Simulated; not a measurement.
**CH3BF2Si: ladder of methods at one geometry**

How do the methods compare on CH3BF2Si, in result and in cost? A script is to give a ladder of methods at one geometry; the system is CH3BF2Si.

Computed with the Python package of the program. The levels of theory stand in the script.

## (1) The system

Bond lengths: F1–Si2 1.681 Å, Si2–F3 1.668 Å, Si2–B4 1.976 Å, Si2–C5 1.785 Å, B4–C5 1.575 Å, B4–H6 1.239 Å, C5–H7 1.095 Å, C5–H8 1.109 Å. Angles (14 of 15 angles, heavy atoms first): F1–Si2–F3 117.2°, F1–Si2–B4 107.8°, F1–Si2–C5 122.2°, F3–Si2–B4 106.2°, F3–Si2–C5 120.2°, B4–Si2–C5 49.2°, Si2–B4–C5 59.1°, Si2–C5–B4 71.7°, Si2–B4–H6 154.4°, C5–B4–H6 146.5°, Si2–C5–H7 113.3°, Si2–C5–H8 113.1°, B4–C5–H7 114.4°, B4–C5–H8 112.7°.

The script holds or builds the structure itself.

## (2) The code

The input, methods.py:

```python
'''One geometry of CH3BF2Si, method by method.'''

from pathlib import Path
import argparse
import warnings

import dft as az
import numpy as np

parser = argparse.ArgumentParser(description='One geometry of CH3BF2Si, method by method.')
parser.add_argument('--basis', default='cc-pVDZ', help='Gaussian basis set')
args = parser.parse_args()


def main() -> None:
    warnings.simplefilter('ignore', az.DeckWarning)

    ch3bf2si = (
        az.Crystal.molecule()
        .atom('F', (2.0167, 1.1958, -0.0966))
        .atom('Si', (1.0134, -0.1101, 0.239))
        .atom('F', (1.2978, -0.9446, 1.6547))
        .atom('B', (-0.8383, 0.5678, 0.3615))
        .atom('C', (-0.4307, -0.4773, -0.7446))
        .atom('H', (-1.754, 1.2292, 0.8696))
        .atom('H', (-0.8221, -1.4861, -0.5796))
        .atom('H', (-0.3906, -0.0317, -1.7598))
    )

    calculation = ch3bf2si.calculation().basis(gaussian=args.basis)

    print('functional    E (Ha)        dipole (D)   HOMO (eV)  LUMO (eV)')
    for name in ['r2scan', 'pbe', 'blyp', 'b3lyp', 'cam_b3lyp', 'lc_wpbe']:
        r = calculation.functional(name).forces().orbitals().run(runs_dir='runs').report
        lines = Path(r['orbitals_path']).read_text().splitlines()
        field_of = lambda key: [line.split('=')[1].strip() for line in lines if line.startswith(key)]
        orbitals = [(27.211386 * float(e), s, float(n)) for e, s, n in zip(field_of('Ene='), field_of('Spin='), field_of('Occup='))]
        homo = max(e for e, _, n in orbitals if n > 0.5)
        lumo = min(e for e, _, n in orbitals if n < 0.5)
        dipole = 4.803205 * np.linalg.norm(r['charge_distribution']['dipole_moment_e_ang'])
        print(f'{name:10s} {r["free_energy_ev"] / 27.211386246:14.6f} {dipole:9.3f} {homo:11.3f} {lumo:10.3f}')


if __name__ == '__main__':
    main()
```

## (3) The input behind the calls

The engine receives this input (first run):

```yaml
crystal:
  periodic: [false, false, false]
  atoms:
    - { symbol: F, position_ang: [2.0167, 1.1958, -0.0966] }
    - { symbol: Si, position_ang: [1.0134, -0.1101, 0.239] }
    - { symbol: F, position_ang: [1.2978, -0.9446, 1.6547] }
    - { symbol: B, position_ang: [-0.8383, 0.5678, 0.3615] }
    - { symbol: C, position_ang: [-0.4307, -0.4773, -0.7446] }
    - { symbol: H, position_ang: [-1.754, 1.2292, 0.8696] }
    - { symbol: H, position_ang: [-0.8221, -1.4861, -0.5796] }
    - { symbol: H, position_ang: [-0.3906, -0.0317, -1.7598] }
basis:
  gaussian:
    orbitals: cc-pVDZ
hamiltonian:
  xc: r2scan
output:
  orbitals: {}
  forces: true
```

## (4) Running it

Launch:

```sh
python methods.py
```

The program printed:

```text
functional    E (Ha)        dipole (D)   HOMO (eV)  LUMO (eV)
r2scan        -553.776330     2.828      -4.668     -2.639
pbe           -553.490115     2.733      -4.440     -2.970
blyp          -553.865303     2.709      -4.293     -2.733
b3lyp         -553.943063     2.850      -5.412     -2.109
cam_b3lyp     -553.835667     2.882      -6.911     -0.689
lc_wpbe       -553.667815     2.863      -8.215      0.523
```

Run time: 20 s. Hardware: 1 thread of Arm Neoverse V2, shared host; peak memory 0.27 GiB.

## (5) Inputs of later runs

The engine's inputs for some of the other runs:

Run 3, against run 1:

```diff
@@ -16 +16 @@
-  xc: r2scan
+  xc: blyp
```

Run 4, against run 1:

```diff
@@ -16 +16 @@
-  xc: r2scan
+  xc: b3lyp
```

Run 5, against run 1:

```diff
@@ -16 +16 @@
-  xc: r2scan
+  xc: cam_b3lyp
```

## (6) The runs side by side

One row for each of the 6 runs:

| run | functional | energy (eV) | SCF cycles | CPU time (s) |
| --- | --- | --- | --- | --- |
| 1 | r2scan | -15069.0216 | 17 | 4.5 |
| 2 | pbe | -15061.2333 | 23 | 2.6 |
| 3 | blyp | -15071.4427 | 19 | 2.3 |
| 4 | b3lyp | -15073.5587 | 18 | 3.1 |
| 5 | cam_b3lyp | -15070.6363 | 22 | 3.8 |
| 6 | lc_wpbe | -15066.0688 | 21 | 3.2 |

Totals hang on method, basis and potentials, so only like runs compare.

The fields below are those of run 1.

## (7) Pictures from the orbitals

The fields below are evaluated on a grid from the run's orbitals.

Frontier orbitals at r2SCAN/cc-pVDZ, with the share of their density that lies nearest to each atom:

| orbital | energy (eV) | lies on |
| --- | --- | --- |
| HOMO-1 | -8.35 | C5 37 %; H6 16 %; B4 16 % |
| HOMO | -4.67 | B4 43 %; Si2 22 %; C5 9 % |
| LUMO | -2.64 | B4 59 %; H6 11 %; H7, H8 about 7 % each |

ELF in a plane through or near 4 of the atoms.

Ten even steps from ' ' (0.00) to '@' (1.00):
```
                                                        
                                                        
                                                        
                                                        
                                                        
                ..--====--::..........                  
              ..--++%%@@%%##====++++--..                
              ..--==**%%@@@@##++++**++--..              
              ..::..::::==%%++====--++--..              
              ....--##**::==##++==****--..              
              ....  ::....##****%%%%##++--..            
                ..::==##@@@@======--##**==::            
                  ..##@@@@@@==..::++@@%%##==..          
                  ::##@@@@%%##%%@@@@@@@@@@##::          
                ..--**##**++++%%@@@@@@@@@@%%::          
                    ::::::..--##@@@@@@@@@@##..          
                            ..--##%%@@%%**::            
                                ..::::..                
                                                        
                                                        
```
The map spans 8.9 Å across and 9.1 Å up, centred on the molecule. Atoms in the plane (x, y in Å): Si2 (-1.0, 0.2), B4 (0.6, -0.9), C5 (0.7, 0.7), H6 (1.3, -2.0).

log10 of the density (e/Å³) in the same plane.

Ten even steps from '0' (-4.0) to '9' (1.7):
```
0000000000000000000000000000
0000000000000000000000000000
0000000000000000000000000000
0000000011111111111100000000
0000001122222233332221000000
0000112233334444443322100000
0001123344555556665433210000
0001234455666667776543210000
0011234556776678876543210000
0012335567997677776543210000
0012334556776667766543221000
0001234555666678866544321000
0001123444556677766554321000
0000112334455566676654321000
0000001223344455666544221000
0000000112233344555443210000
0000000001122233343332100000
0000000000011122222211000000
0000000000000000000000000000
0000000000000000000000000000
```
The map spans 8.9 Å across and 9.1 Å up, centred on the molecule. Atoms in the plane (x, y in Å): Si2 (-1.0, 0.2), B4 (0.6, -0.9), C5 (0.7, 0.7), H6 (1.3, -2.0).

On the surface of density 0.002 e/bohr³ the electrostatic potential runs from -1.14 V near B4 to 2.12 V near Si2.

## (8) What came out

| quantity | value |
| --- | --- |
| runs compared | 6 |
| HOMO-LUMO gap of the mean field (r2SCAN/cc-pVDZ) | 2.03 eV |

**Reading.** All 6 runs converged, in 17 to 23 cycles. Reading the output:
- The geometry is a force-field or estimated start, not a minimum of this method, and the basis set is short of its limit. A lower total doesn't mark the better method: functionals have no common bound, and MP2 and coupled cluster aren't variational.
- b3lyp holds the VWN-RPA fit, as in Gaussian; the form of ORCA and Turbomole is b3lyp5.
- Levels such as HOMO and LUMO are orbital energies: with these approximate functionals they aren't the ionisation energy and electron affinity, and their gap isn't the fundamental gap.
- For Al to Cl the sets with a tight d function, cc-pV(X+d)Z, are usual.
